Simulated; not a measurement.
# N2O (nitrous oxide) at HF/STO-3G

What is the electronic atomisation energy of N2O (nitrous oxide) at HF/STO-3G? 

The calculation is run with an electronic-structure code.

34 further runs of the same task are left out: 2 that didn't finish, 32 set aside as unsound or not needed.

### 1 The system as given

N2O: 3 atoms, total charge 0, spin state singlet. As SMILES, `N#[N+][O-]`. Geometry: relaxed at PBE0-D4/def2-TZVP.

Bond lengths: N1–N2 1.118 Å, N2–O3 1.174 Å. Angles: N1–N2–O3 180.0°.

### 2 A single-point energy at HF/STO-3G

run.yaml reads:

```yaml
crystal:
  periodic: [false, false, false]
  atoms:
    - symbol: N
      position_ang: [-0.511700, 1.001300, -0.167900]
    - symbol: "N"
      position_ang: [-0.008400, 0.016500, -0.002800]
    - symbol: O
      position_ang: [0.520100, -1.017800, 0.170700]
basis:
  gaussian: {orbitals: STO-3G}
output: {orbitals: {seedname: orbitals}}
accuracy: high
hamiltonian: {xc: hf}
```

The run is started by

```
dft run run.yaml --threads 1 --pin off --max-ram 3480MiB --events-out events.jsonl --progress --plain --runs-dir runs
```

Output:

```text
Warning: RAYON_NUM_THREADS=1 ignored (pool sized by the plan → 1); use --threads N
Functional definition: HF
  name "HF"
  exchange = exact_x
  correlation = 0
252 factors; integrals over basis functions are off by at most 2.3e-8 eV
mean field evaluation 1: about -4927.0866 eV, gradient 3.7e1 eV
mean field evaluation 2: about -4927.1515 eV, gradient 3.8e1 eV
mean field evaluation 4: about -4930.2824 eV, gradient 4.1e0 eV
mean field evaluation 8: about -4930.3439 eV, gradient 6.9e-2 eV
mean field -4930.34395590 eV, -181.1867984723 hartree, gradient 8.9e-8 eV, S^2 0.000000; 0 other end points of the search recorded, 0 dependent functions left out
reference -4930.34395590 eV, -181.1867984723 hartree; 11, 11 occupied and 4, 4 virtual orbitals, 252 factors
Total energy: -4930.34395590 eV, -181.1867984723 hartree
```

Run time: 0.08 s. Hardware: 1 thread of Arm Neoverse V1, shared host.

### 3 The N atom, same level

run.yaml reads:

```yaml
crystal:
  periodic: [false, false, false]
  atoms:
    - {symbol: "N", position_ang: [0.000000, 0.000000, 0.000000]}
basis:
  gaussian:
    orbitals: STO-3G
total_charge: 0
magnetization:
  spin_polarized: true
  initial_magnetization: 3
hamiltonian:
  xc: hf
accuracy: high
```

Run the same way, it converges to -53.71901 Eh (log not shown).

### 4 The O atom at the same level

molecule.yaml reads:

```yaml
crystal:
  periodic: [false, false, false]
  atoms:
    - {symbol: O, position_ang: [0.000000, 0.000000, 0.000000]}
basis:
  gaussian:
    orbitals: STO-3G
magnetization:
  spin_polarized: true
  initial_magnetization: 2
hamiltonian:
  xc: hf
accuracy: high
```

Run the same way, it converges to -73.80415 Eh (log not shown).

### 5 Summary of results

Level: HF/STO-3G.

| quantity | value |
| --- | --- |
| molecule: total energy | -181.18680 Eh |
| molecule: HOMO energy | -10.03 eV |
| molecule: LUMO energy | 7.08 eV |
| molecule: HOMO–LUMO gap | 17.12 eV |
| N atom: total energy | -53.71901 Eh |
| N atom: ⟨S²⟩ | 3.750 |
| O atom: total energy | -73.80415 Eh |
| O atom: ⟨S²⟩ | 2.000 |
| electronic atomisation energy | -1.507 eV |

**Reading.** At this level the free atoms lie 1.51 eV (35 kcal/mol) below the molecule. In a minimal basis such a difference can be off by several eV, whatever the method.
